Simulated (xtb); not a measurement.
# BH2Br (SMILES BBr) at GFN2-xTB

Aim: a geometry optimisation of BH2Br. 

Program for the calculation: xtb 6.7.1.

3 further runs of the same task are left out: 3 set aside as unsound or not needed.

## (1) The system as given

The species is BH2Br (4 atoms), meant as a singlet with charge 0. As SMILES, `BBr`. All atoms were displaced at random from a relaxed shape. The run starts from this shape.

Bond lengths: B1–Br2 1.836 Å, B1–H3 1.155 Å, B1–H4 1.263 Å. Angles: Br2–B1–H3 122.5°, Br2–B1–H4 116.1°, H3–B1–H4 121.4°.

## (2) A structure relaxation at GFN2-xTB

Input file .CHRG:

```
0
```

Input file .UHF:

```
0
```

Input file detailed.inp:

```
$opt
   hessian=swart
$end
```

Input file input.xyz:

```xyz
4

B     -0.14667000    -0.01294000    -0.08407000
Br     1.46223000    -0.29141000     0.75548000
H     -1.07970000    -0.65702000     0.13530000
H     -0.16096000     0.88363000    -0.97413000
```

On the command line:

```
xtb input.xyz --gfn 2 --opt normal --input detailed.inp > run.log
```

The program printed:

```text
* xtb version 6.7.1
[...]
          :  # basis functions                  16          :
[...]
          :  # electrons                        12          :
[...]
          :  Hamiltonian                  GFN2-xTB          :
[...]
          :  net charge                          0          :
          :  unpaired electrons                  0          :
[...]
   *** convergence criteria satisfied after 14 iterations ***
[...]
   *** GEOMETRY OPTIMIZATION CONVERGED AFTER 8 ITERATIONS ***
[...]
   *** convergence criteria satisfied after 3 iterations ***
[...]
         ::                     SUMMARY                     ::
         :::::::::::::::::::::::::::::::::::::::::::::::::::::
         :: total energy              -6.365016221165 Eh    ::
         :: gradient norm              0.000301630474 Eh/a0 ::
         :: HOMO-LUMO gap              3.530018269918 eV    ::
         ::.................................................::
         :: SCC energy                -6.400141635765 Eh    ::
         :: -> isotropic ES            0.025000024127 Eh    ::
         :: -> anisotropic ES         -0.001121550574 Eh    ::
         :: -> anisotropic XC         -0.014096855190 Eh    ::
         :: -> dispersion             -0.001299832904 Eh    ::
         :: repulsion energy           0.035125414600 Eh    ::
         :: add. restraining           0.000000000000 Eh    ::
         :: total charge               0.000000000000 e     ::
         :::::::::::::::::::::::::::::::::::::::::::::::::::::
[...]
         6        2.0000           -0.4230063             -11.5106 (HOMO)
         7                         -0.2932805              -7.9806 (LUMO)
[...]
     #   Z          covCN         q      C6AA      α(0)
     1   5 B        2.729     0.321    16.736     6.853
     2  35 Br       0.850    -0.148   188.925    22.161
     3   1 H        0.939    -0.086     5.095     3.529
     4   1 H        0.939    -0.086     5.097     3.530
[...]
     #   Z sym  total        # sym  WBO       # sym  WBO       # sym  WBO
 ---------------------------------------------------------------------------
     1   5 B    3.223 --     2 Br   1.246     3 H    0.988     4 H    0.988
     2  35 Br   1.251 --     1 B    1.246
     3   1 H    0.993 --     1 B    0.988
     4   1 H    0.993 --     1 B    0.988
 ---------------------------------------------------------------------------
[...]
molecular dipole:
                 x           y           z       tot (Debye)
 q only:       -0.285       0.055      -0.159
   full:       -1.090       0.210      -0.611       3.221
molecular quadrupole (traceless):
[...]
          | TOTAL ENERGY               -6.365016221165 Eh   |
          | GRADIENT NORM               0.000301630474 Eh/α |
          | HOMO-LUMO GAP               3.530018269918 eV   |
           -------------------------------------------------
[...]
```

Standard error:

```text
normal termination of xtb
```

Run time: 0.11 s. Hardware: 1 thread of Intel Xeon at 2.50GHz (Skylake/Cascade Lake), shared host.

Steps, from the record of the run:

```csv
step,energy from the first frame kept (eV)
0,0.0000
1,-0.0419
2,-0.0097
3,-0.0911
4,-0.0932
5,-0.0937
6,-0.0939
7,-0.0940
```

After the run. Bond lengths: B1–Br2 1.842 Å, B1–H3 1.169 Å, B1–H4 1.170 Å. Angles: Br2–B1–H3 119.1°, Br2–B1–H4 119.1°, H3–B1–H4 121.9°.

## (3) Outcome

At GFN2-xTB:

| quantity | value |
| --- | --- |
| total energy at the end | -6.36502 Eh |
| dipole moment | 3.22 D |
| HOMO energy | -11.51 eV |
| LUMO energy | -7.98 eV |
| HOMO–LUMO gap | 3.53 eV |
| dispersion energy | -3.41 kJ/mol |
| mean polarisability (D4 model) | 36.1 bohr³ |

In words: At the final geometry: Bond lengths: B1–Br2 1.842 Å, B1–H3 1.169 Å, B1–H4 1.170 Å. Angles: Br2–B1–H3 119.1°, Br2–B1–H4 119.1°, H3–B1–H4 121.9°. The optimisation took 8 steps and changed the energy by -0.094 eV. Mulliken charges run from -0.15 on Br2 to +0.32 on B1.
